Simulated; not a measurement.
# Ge4RuC3: a trial structure relaxed, part 3 of 3

Aim: relax Ge4RuC3 from this start, VCu3S4 type (P-43m, No. 215), and see where it ends.

DFT PBE, scalar-relativistic, plane waves, PAW. Earlier steps stand in the parts before.

### 4 Relaxing cell and atoms

Input file input.yaml:

```yaml
crystal:
  lattice:
    - [4.7162657779, 0.0, 0.0]
    - [0.0, 4.7162657779, 0.0]
    - [0.0, 0.0, 4.7162657779]
  atoms:
    - { symbol: Ge, position: [0.2940148342, 0.2940148342, 0.2940148342] }
    - { symbol: Ge, position: [0.2940148342, 0.7059851658, 0.7059851658] }
    - { symbol: Ge, position: [0.7059851658, 0.7059851658, 0.2940148342] }
    - { symbol: Ge, position: [0.7059851658, 0.2940148342, 0.7059851658] }
    - { symbol: Ru, position: [0.0, 0.0, 0.0] }
    - { symbol: C, position: [0.5, 0.0, 0.0] }
    - { symbol: C, position: [0.0, 0.5, 0.0] }
    - { symbol: C, position: [0.0, 0.0, 0.5] }
basis:
  ecutwfc: 420
kpoints:
  mp_grid: { grid: [8, 8, 8] }
hamiltonian:
  xc: pbe
scf:
  occupations: { method: gaussian, width: 0.1 }
output:
  forces: true
  stress: true
  eigenvalues: true
relax:
  adjacent_minimum: "off"
  f_tol: 0.01
  max_steps: 80
  cell: { stress_tol: 0.05 }
```

Started as:

```sh
dft run input.yaml --threads 1 --pin off --max-ram 2560MiB --backend cpu --events-out ev --progress --plain --runs-dir out
```

Log:

```text
Warning: RAYON_NUM_THREADS=1 ignored (pool sized by the plan → 1); use --threads N
Engine: dft, aarch64-unknown-linux-gnu
Pseudopotentials: kind: paw
Pseudopotential: Ge, paw, valence charge 14, recommended cutoff 420 eV (normal), Ge.paw
Pseudopotential: Ru, paw, valence charge 16, recommended cutoff 420 eV (normal), Ru.paw
Pseudopotential: C, paw, valence charge 4, recommended cutoff 420 eV (normal), C.paw
Functional definition: PBE
  parameter kappa = 0.804
  parameter beta = 0.06672455060314922
  exchange = pbe_x(kappa = kappa, mu = beta*pi^2/3)
  correlation = pbe_c(beta = beta)
Crystal: 8 atoms, lattice volume = 104.905 Å³
Basis set: ecut = 420 eV, 2103 PW (Γ), exchange–correlation on 64×64×64 points (8 copies of the dense FFT grid, shifted against one another)
Bands: 51, of which v1, the nominal top of the filled ones, is band 42 counted from 1 (41 counted from 0)
Symmetry: 24 space group operations
Space group: P-43m (ITA 215), of the structure as read, at distance tolerance 4.7e-5 Å
k-points: 35 of 512 (time reversal used)
Non-local potential: Ge, projectors of the file, l = 0: 2, l = 1: 2, l = 2: 3, l = 3: 1
Non-local potential: Ru, projectors of the file, l = 0: 3, l = 1: 2, l = 2: 2, l = 3: 1
Non-local potential: C, projectors of the file, l = 0: 2, l = 1: 2, l = 2: 1
PAW form: soft (Blöchl's): semilocal exchange-correlation on the pseudo side does not see the compensation charge
PAW one-centre angular grid: Ge, 590 points (default); XC on 64 Gauss nodes
PAW one-centre angular grid: Ru, 590 points (default); XC on 64 Gauss nodes
PAW one-centre angular grid: C, 110 points (default); XC on 64 Gauss nodes
Initial density: superposition of atomic densities (neutral atoms: chi_scale 0, normalization atom), corrected by the library's trained network
Initial wavefunctions: pseudopotential atomic-orbital guess
Functional: x = pbe(κ = 0.804, μ = 0.2195149727645171), c = pbe(β = 0.06672455060314922)
SCF iter   1: F=—  HF=-23802.895495 eV  |F-HF|=—  |Δ(HF+E_count)|=         —  Δρ=1.39e-2  dr2=3.40e-1  ethr=1.77e-3  ⟨swp⟩=6.1  Hψ=6125  notcnv=0  defer=3
preconditioner: auto → Kerker (q_TF=auto, 2.629 Å⁻¹)  [metal: Δε(μ)=0.016 eV  Ē_g=18.794 eV  σ=0.100 eV  W_gap=0.09  n_scr=26 (ndim 8)  ℏωp=31.6 eV  f_vac=0.000  D(μ)=4.54/eV (n_scr^D=32)]
SCF iter   2: F=—  HF=-23802.870035 eV  |F-HF|=—  |Δ(HF+E_count)|=   2.55e-2  Δρ=6.63e-3  dr2=8.25e-2  ethr=4.05e-4  ⟨swp⟩=1.0  Hψ=2065  notcnv=0  defer=9
SCF iter   3: F=—  HF=-23802.860534 eV  |F-HF|=—  |Δ(HF+E_count)|=   9.50e-3  Δρ=1.26e-3  dr2=2.37e-3  ethr=9.82e-5  ⟨swp⟩=1.9  Hψ=1832  notcnv=0  defer=9
SCF iter   4: F=—  HF=-23802.860128 eV  |F-HF|=—  |Δ(HF+E_count)|=   4.06e-4  Δρ=4.52e-4  dr2=1.90e-4  ethr=2.82e-6  ⟨swp⟩=2.0  Hψ=3011  notcnv=0  defer=9
SCF iter   5: F=—  HF=-23802.859947 eV  |F-HF|=—  |Δ(HF+E_count)|=   1.81e-4  Δρ=1.59e-4  dr2=2.33e-5  ethr=2.26e-7  ⟨swp⟩=2.0  Hψ=3029  notcnv=0  defer=9
SCF iter   6: F=—  HF=-23802.859887 eV  |F-HF|=—  |Δ(HF+E_count)|=   5.95e-5  Δρ=3.86e-5  dr2=1.18e-6  ethr=2.77e-8  ⟨swp⟩=2.0  Hψ=2258  notcnv=0  defer=9
SCF iter   7: F=—  HF=-23802.859888 eV  |F-HF|=—  |Δ(HF+E_count)|=   3.52e-7  Δρ=9.15e-6  dr2=1.48e-7  ethr=1.19e-10  ⟨swp⟩=9.1  Hψ=7674  notcnv=0
SCF iter   8: F=-23802.859888 eV  HF=-23802.859888 eV  |F-HF|=4.77e-10  |Δ(HF+E_count)|=   1.72e-8  Δρ=2.07e-6  dr2=5.26e-9  ethr=1.19e-10  ⟨swp⟩=4.0  Hψ=5235  notcnv=0
SCF 1 converged in 8 iterations: F = -23802.859888 eV  dr2 = 5.26e-9
relax step   1: F+E_penalty+E_count = -23802.85988782 eV  Δ(F+E_penalty+E_count) = +0.000e0 eV  max|allowed force component| = 4.743e-2 eV/Å  Δτ_max = 0.0000 Å  P = -0.266 GPa  Ω = 104.905 Å³  (8 SCF iters, dr2 threshold 1.00e-7 eV, accepted)
Crystal: 8 atoms, lattice volume = 104.479 Å³
Basis set: ecut = 420 eV, 2007 PW (Γ), exchange–correlation on 64×64×64 points (8 copies of the dense FFT grid, shifted against one another)
Initial density: handed on by an earlier stage of this run
Initial wavefunctions: those handed on with the density
iter 1 solved again at ethr=7.03e-6 eV; its pass at ethr=3.10e-3 eV (dr2=5.91e-3 eV) is discarded
SCF iter   1: F=—  HF=-23802.862125 eV  |F-HF|=—  |Δ(HF+E_count)|=         —  Δρ=1.73e-3  dr2=5.86e-3  ethr=7.03e-6  ⟨swp⟩=2.0  Hψ=6638  notcnv=0
preconditioner: auto → Kerker (q_TF=auto, 2.631 Å⁻¹)  [metal: Δε(μ)=0.020 eV  Ē_g=18.846 eV  σ=0.100 eV  W_gap=0.11  n_scr=26 (ndim 8)  ℏωp=31.7 eV  f_vac=0.000  D(μ)=4.01/eV (n_scr^D=26)]
SCF iter   2: F=—  HF=-23802.861725 eV  |F-HF|=—  |Δ(HF+E_count)|=   4.00e-4  Δρ=7.96e-4  dr2=1.45e-3  ethr=6.98e-6  ⟨swp⟩=1.0  Hψ=1785  notcnv=0
SCF iter   3: F=—  HF=-23802.861598 eV  |F-HF|=—  |Δ(HF+E_count)|=   1.27e-4  Δρ=1.30e-4  dr2=2.07e-5  ethr=1.72e-6  ⟨swp⟩=1.2  Hψ=1796  notcnv=0
SCF iter   4: F=—  HF=-23802.861537 eV  |F-HF|=—  |Δ(HF+E_count)|=   6.10e-5  Δρ=2.88e-5  dr2=6.45e-7  ethr=2.46e-8  ⟨swp⟩=2.0  Hψ=3191  notcnv=0
SCF iter   5: F=—  HF=-23802.861536 eV  |F-HF|=—  |Δ(HF+E_count)|=   7.00e-7  Δρ=1.33e-5  dr2=2.16e-7  ethr=7.68e-10  ⟨swp⟩=2.0  Hψ=3143  notcnv=0
SCF iter   6: F=-23802.861536 eV  HF=-23802.861536 eV  |F-HF|=6.13e-9  |Δ(HF+E_count)|=   2.16e-8  Δρ=3.51e-6  dr2=1.81e-8  ethr=2.11e-10  ⟨swp⟩=4.3  Hψ=5283  notcnv=0
SCF 2 converged in 6 iterations: F = -23802.861536 eV  dr2 = 1.81e-8
relax step   2: F+E_penalty+E_count = -23802.86153599 eV  Δ(F+E_penalty+E_count) = -1.648e-3 eV  max|allowed force component| = 2.377e-3 eV/Å  Δτ_max = 0.0055 Å  P = +0.030 GPa  Ω = 104.479 Å³  energy of the carried Pulay correction = +4.588e-4 eV  (6 SCF iters, dr2 threshold 1.77e-7 eV, accepted)
Initial wavefunctions: pseudopotential atomic-orbital guess (no wavefunctions were taken with the density)
iter 1 solved again at ethr=1.31e-7 eV; its pass at ethr=3.10e-3 eV (dr2=1.10e-4 eV) is discarded
SCF iter   1: F=—  HF=-23802.861088 eV  |F-HF|=—  |Δ(HF+E_count)|=         —  Δρ=1.43e-5  dr2=5.95e-8  ethr=1.31e-7  ⟨swp⟩=3.0  Hψ=10020  notcnv=0
preconditioner: auto → Kerker (q_TF=auto, 2.631 Å⁻¹)  [metal: Δε(μ)=0.010 eV  Ē_g=18.846 eV  σ=0.100 eV  W_gap=0.06  n_scr=26 (ndim 8)  ℏωp=31.7 eV  f_vac=0.000  D(μ)=4.07/eV (n_scr^D=26)]
SCF iter   2: F=—  HF=-23802.861033 eV  |F-HF|=—  |Δ(HF+E_count)|=   5.41e-5  Δρ=8.12e-6  dr2=2.12e-8  ethr=7.09e-11  ⟨swp⟩=3.0  Hψ=4277  notcnv=0
SCF iter   3: F=—  HF=-23802.861034 eV  |F-HF|=—  |Δ(HF+E_count)|=   2.13e-8  Δρ=2.95e-6  dr2=4.51e-9  ethr=2.52e-11  ⟨swp⟩=2.9  Hψ=3413  notcnv=0
SCF iter   4: F=—  HF=-23802.861034 eV  |F-HF|=—  |Δ(HF+E_count)|=   2.67e-9  Δρ=6.96e-7  dr2=6.40e-10  ethr=5.37e-12  ⟨swp⟩=2.5  Hψ=2977  notcnv=0
SCF iter   5: F=—  HF=-23802.861034 eV  |F-HF|=—  |Δ(HF+E_count)|=  1.82e-11  Δρ=2.44e-7  dr2=1.20e-10  ethr=1.00e-12  ⟨swp⟩=2.3  Hψ=3233  notcnv=0
SCF iter   6: F=-23802.861034 eV  HF=-23802.861034 eV  |F-HF|=3.64e-12  |Δ(HF+E_count)|=  1.09e-11  Δρ=7.92e-8  dr2=8.38e-12  ethr=1.00e-12  ⟨swp⟩=4.4  Hψ=5354  notcnv=0
SCF 3 converged in 6 iterations: F = -23802.861034 eV  dr2 = 8.38e-12
relax step   3: F+E_penalty+E_count = -23802.86103351 eV  Δ(F+E_penalty+E_count) = +5.025e-4 eV  max|allowed force component| = 2.364e-3 eV/Å  Δτ_max = 0.0000 Å  P = +0.026 GPa  Ω = 104.479 Å³  stress off target by 2.63e-2 GPa  SCF on the basis re-selected at this cell (its energy is not comparable with the rows above)  (6 SCF iters)
basis re-selected at this cell: Δ(F+E_penalty+E_count) = +5.025e-4 eV, ΔP = -0.004 GPa vs the last step (what re-selecting the basis moved, of the pressure what is left beyond the Pulay correction that the steps carried, after the strain that the cell walked since its last selection, with what the two solves' SCF thresholds leave and, on support functions, any second-order correction that the steps lacked; it is no measure of the basis error at this ecutwfc). This SCF's stress stands 2.63e-2 GPa from its target on what of the cell is left free (relax.cell.stress_tol is 5.00e-2 GPa) and its largest allowed force component is 2.36e-3 eV/Å (relax.f_tol is 1.00e-2 eV/Å): within both
SCF converged after 6 iterations
Free energy (F): -23802.861034 eV
Harris-Foulkes:  -23802.861034 eV  (|F-HF|=3.64e-12)
Internal energy: -23802.840707 eV  (E = F + TS)
E sigma→0 (E₀):  -23802.850870 eV
Entropy (-TS):   -0.020326 eV (-2.541 meV/atom)
Fermi energy:    13.143928 eV
--- Per-component energies (eV) ---
  E_band       = -493.000673
  E_kinetic    = 1217.273361
  E_local      = -10506.766115  (includes V_loc(G=0)·N_el)
  E_nonlocal   = 2100.262520
  E_hartree    = 4429.409197
  E_xc         = -634.864456
  E_vxc        = -673.869354  (∫ρ·V_xc dr)
  E_paw        = -11835.626483  (= ΣΔE_a)
  E_vpaw       = -1488.720998  (= ΣTr[D̂ρ^β])
  E_aug_tail   = 0.001534  (compensation charges beyond the density's cutoff)
  E_ewald      = -8572.530265
  E_smearing   = -0.020326  (= −TS)
  E_closure    = -0.000000  (closes the sum)
  Σ components = -23802.861034   (vs F -23802.861034, Δ=0.00e0)
--- Forces (eV/Å), atoms counted from 1 ---
  atom   1  Ge    -0.00236353    -0.00236353    -0.00236353
  atom   2  Ge    -0.00236353     0.00236353     0.00236353
  atom   3  Ge     0.00236353     0.00236353    -0.00236353
  atom   4  Ge     0.00236353    -0.00236353     0.00236353
  atom   5  Ru     0.00000000     0.00000000     0.00000000
  atom   6  C     -0.00000000    -0.00000000    -0.00000000
  atom   7  C      0.00000000    -0.00000000    -0.00000000
  atom   8  C     -0.00000000    -0.00000000     0.00000000
  max |Σ_I F_I| component: 4.96e-17 eV/Å
--- Stress (GPa, compression-positive) ---
        0.026326      -0.000000       0.000000
       -0.000000       0.026326       0.000000
        0.000000       0.000000       0.026326
  P = ⅓ Tr σ = 0.0263 GPa (0.263 kbar)
--- Band table (eV; the first three rows and the last of 35) ---
  k-point 0: bands = ["-59.6514", "-29.7504", "-29.7504", "-29.7504", "-11.6774", "-11.6677", "-11.6677", "-11.6289", "-11.6289", "-11.6289", "-11.5924", "-11.5924", "-11.5924", "-11.5539", "-11.5539", "-11.5433", "-11.5433", "-11.5433", "-11.5363", "-11.5363", "-11.5363", "-11.5193", "-11.5193", "-11.5193", "-1.8245", "2.0187", "2.0187", "4.4926", "4.4926", "4.4926", "5.2462", "9.5941", "9.5941", "9.5941", "10.2357", "10.2357", "10.2357", "10.7499", "10.7499", "10.7499", "12.0926", "12.0926", "13.5505", "13.5505", "14.2816", "14.2816", "14.2816", "15.8947", "16.2484", "16.2484", "16.2484"]
  k-point 1: bands = ["-59.6514", "-29.7506", "-29.7504", "-29.7504", "-11.6765", "-11.6662", "-11.6640", "-11.6300", "-11.6288", "-11.6288", "-11.5926", "-11.5912", "-11.5912", "-11.5555", "-11.5536", "-11.5439", "-11.5439", "-11.5426", "-11.5381", "-11.5374", "-11.5374", "-11.5217", "-11.5189", "-11.5189", "-1.7305", "1.7796", "2.0478", "4.2426", "4.5135", "4.5135", "5.8295", "9.2452", "9.2655", "9.2655", "10.1713", "10.2188", "10.4821", "10.4821", "10.8697", "10.8697", "12.1750", "12.3419", "13.8384", "13.8432", "13.8991", "13.8991", "13.9878", "16.1578", "16.4866", "16.8462", "16.8462"]
  k-point 2: bands = ["-59.6514", "-29.7508", "-29.7504", "-29.7504", "-11.6740", "-11.6622", "-11.6542", "-11.6332", "-11.6284", "-11.6284", "-11.5940", "-11.5880", "-11.5880", "-11.5569", "-11.5538", "-11.5465", "-11.5465", "-11.5441", "-11.5428", "-11.5389", "-11.5389", "-11.5264", "-11.5181", "-11.5181", "-1.4529", "1.1576", "2.1207", "4.2057", "4.5660", "4.5660", "6.7003", "8.6294", "8.8249", "8.8249", "9.2280", "10.1543", "10.6576", "10.6576", "11.1847", "11.1847", "12.0336", "12.5939", "13.3958", "13.3958", "13.4488", "14.6200", "14.7769", "16.1073", "17.5540", "17.9806", "17.9806"]
  k-point 34: bands = ["-59.6514", "-29.7510", "-29.7510", "-29.7510", "-11.6638", "-11.6374", "-11.6374", "-11.6374", "-11.6316", "-11.6316", "-11.5920", "-11.5920", "-11.5920", "-11.5695", "-11.5695", "-11.5695", "-11.5463", "-11.5463", "-11.5463", "-11.5336", "-11.5336", "-11.5169", "-11.5169", "-11.5169", "1.2122", "1.2122", "1.2122", "2.9323", "3.9949", "3.9949", "3.9949", "5.7202", "8.0990", "8.0990", "11.1448", "11.1448", "11.1448", "11.4466", "11.4466", "11.4466", "14.5260", "14.5260", "14.5260", "15.7234", "15.7234", "15.7234", "16.3555", "16.3555", "17.7454", "18.0388", "18.0388"]
--- Relaxed structure (2 steps of the walk, 2 accepted, 1 SCFs on fresh bases) ---
  F+E_penalty+E_count = -23802.86103351 eV   max|allowed force component| = 2.364e-3 eV/Å   (the final SCF, on the basis selected at the relaxed cell)
  cell:  # Å, volume = 104.4788 Å³
    - [4.709874573445712, -1.6049416203226965e-35, 4.012354050806741e-35]
    - [-1.6049416203226965e-35, 4.709874573445712, -7.0617431294198645e-34]
    - [4.012354050806741e-35, -6.098778157226247e-34, 4.709874573445712]
  atoms:
    - { symbol: Ge, position: [0.2946939156019822, 0.2946939156019822, 0.2946939156019822] }
    - { symbol: Ge, position: [0.2946939156019822, 0.7053060843980178, 0.7053060843980178] }
    - { symbol: Ge, position: [0.7053060843980178, 0.7053060843980178, 0.2946939156019822] }
    - { symbol: Ge, position: [0.7053060843980178, 0.2946939156019822, 0.7053060843980178] }
    - { symbol: Ru, position: [-1.1059725027564722e-34, 1.1494286195298618e-20, -3.4029923161737605e-36] }
    - { symbol: C, position: [0.5, 1.1494286195298654e-20, -3.743291547791137e-35] }
    - { symbol: C, position: [7.997031943008339e-35, 0.5, 8.507480790434401e-35] }
    - { symbol: C, position: [1.3441819648886352e-34, 1.1494286195298558e-20, 0.5] }
```

It took 61 s on 1 thread of Arm Neoverse V1, shared host; peak memory 0.44 GiB.

Step by step:

| step | E - E(step 1) (eV/cell) | largest force component (eV/Å) | pressure (GPa) | volume (Å³) |
| --- | --- | --- | --- | --- |
| 1 | 0.0000 | 0.0474 | -0.27 | 104.90 |
| 2 | -0.0016 | 0.0024 | 0.03 | 104.48 |
| 3 | -0.0011 | 0.0024 | 0.03 | 104.48 |

Step 1 is the start. Step 3 repeats the geometry before it on a plane-wave basis chosen anew for that cell, so its energy need not be comparable with the rows above.

|  | before | after | change |
| --- | --- | --- | --- |
| a (Å) | 4.716 | 4.710 | -0.1 % |
| b (Å) | 4.716 | 4.710 | -0.1 % |
| c (Å) | 4.716 | 4.710 | -0.1 % |
| volume (Å³/atom) | 13.11 | 13.06 | -0.4 % |
| shortest distance (Å) | 2.188 | 2.188 | 0.0 % |
| space group (0.01 Å) | P-43m | P-43m | same |

Forces and stress were held to the start's 24 operations: a distortion of lower symmetry was not tested.

### 5 Changing settings: ecutrho_ratio 8

Input file input.yaml:

```yaml
crystal:
  lattice:
    - [4.7098745734, 0.0, 0.0]
    - [0.0, 4.7098745734, 0.0]
    - [0.0, 0.0, 4.7098745734]
  atoms:
    - { symbol: Ge, position: [0.2946939156, 0.2946939156, 0.2946939156] }
    - { symbol: Ge, position: [0.2946939156, 0.7053060844, 0.7053060844] }
    - { symbol: Ge, position: [0.7053060844, 0.7053060844, 0.2946939156] }
    - { symbol: Ge, position: [0.7053060844, 0.2946939156, 0.7053060844] }
    - { symbol: Ru, position: [0.0, 0.0, 0.0] }
    - { symbol: C, position: [0.5, 0.0, 0.0] }
    - { symbol: C, position: [0.0, 0.5, 0.0] }
    - { symbol: C, position: [0.0, 0.0, 0.5] }
basis:
  ecutwfc: 420
  ecutrho_ratio: 8
kpoints:
  mp_grid: { grid: [8, 8, 8] }
hamiltonian:
  xc: pbe
scf:
  occupations: { method: gaussian, width: 0.1 }
output:
  forces: true
  eigenvalues: true
  stress: true
```

Started as:

```sh
dft run input.yaml --threads 1 --pin off --max-ram 2560MiB --backend cpu --events-out ev --progress --plain --runs-dir out
```

Log, cut to the lines that bear on the results:

```text
Warning: RAYON_NUM_THREADS=1 ignored (pool sized by the plan → 1); use --threads N
[...]
Pseudopotentials: kind: paw
Pseudopotential: Ge, paw, valence charge 14, recommended cutoff 420 eV (normal), Ge.paw
Pseudopotential: Ru, paw, valence charge 16, recommended cutoff 420 eV (normal), Ru.paw
Pseudopotential: C, paw, valence charge 4, recommended cutoff 420 eV (normal), C.paw
Functional definition: PBE
[...]
Crystal: 8 atoms, lattice volume = 104.479 Å³
[...]
  atom   5  Ru    -0.00000000     0.00000000     0.00000000
  atom   6  C     -0.00000000    -0.00000000     0.00000000
  atom   7  C      0.00000000     0.00000000    -0.00000000
  atom   8  C      0.00000000     0.00000000     0.00000000
[...]
--- Stress (GPa, compression-positive) ---
        0.026215      -0.000000       0.000000
        0.000000       0.026215       0.000000
       -0.000000       0.000000       0.026215
  P = ⅓ Tr σ = 0.0262 GPa (0.262 kbar)
--- Band table (eV; the first three rows and the last of 35) ---
[...]
```

Wall time 19 s (1 thread of Arm Neoverse V1, shared host); peak memory 0.47 GiB.

| run | ending | energy change | pressure (GPa) | gap (eV) | force (eV/Å) | cycles | time |
| --- | --- | --- | --- | --- | --- | --- | --- |
| step 4 | converged | 0 | 0.0 | 0.00 | 0.00 | - | 61 s |
| variant | converged | 0.0 meV/atom | 0.0 | 0.00 | 0.00 | 8 | 19 s |

Changing the numerical grids leaves the energy as it was (0.0 meV/atom).

### 6 Results

What follows sums up all 3 parts. Changes of volume or cell count from the first structure of part 1.

Formation energies count from the elements, computed with the same settings in runs not shown here.

```
                          quantity                                                                      value
                              cell  a = 4.710 Å, b = 4.710 Å, c = 4.710 Å, α = 90.00°, β = 90.00°, γ = 90.00°
                       space group                                                            P-43m (No. 215)
                            volume                                                              13.06 Å³/atom
                   gap on the mesh                                                               none (metal)
formation energy from the elements                                                             +1.074 eV/atom
```

**Reading.** The space group stayed P-43m, and from the first guess the volume went from 15.32 to 13.06 Å³/atom. The formation energy of +1.07 eV/atom is positive, so the elements lie lower than this structure; another structure of the compound can lie lower.
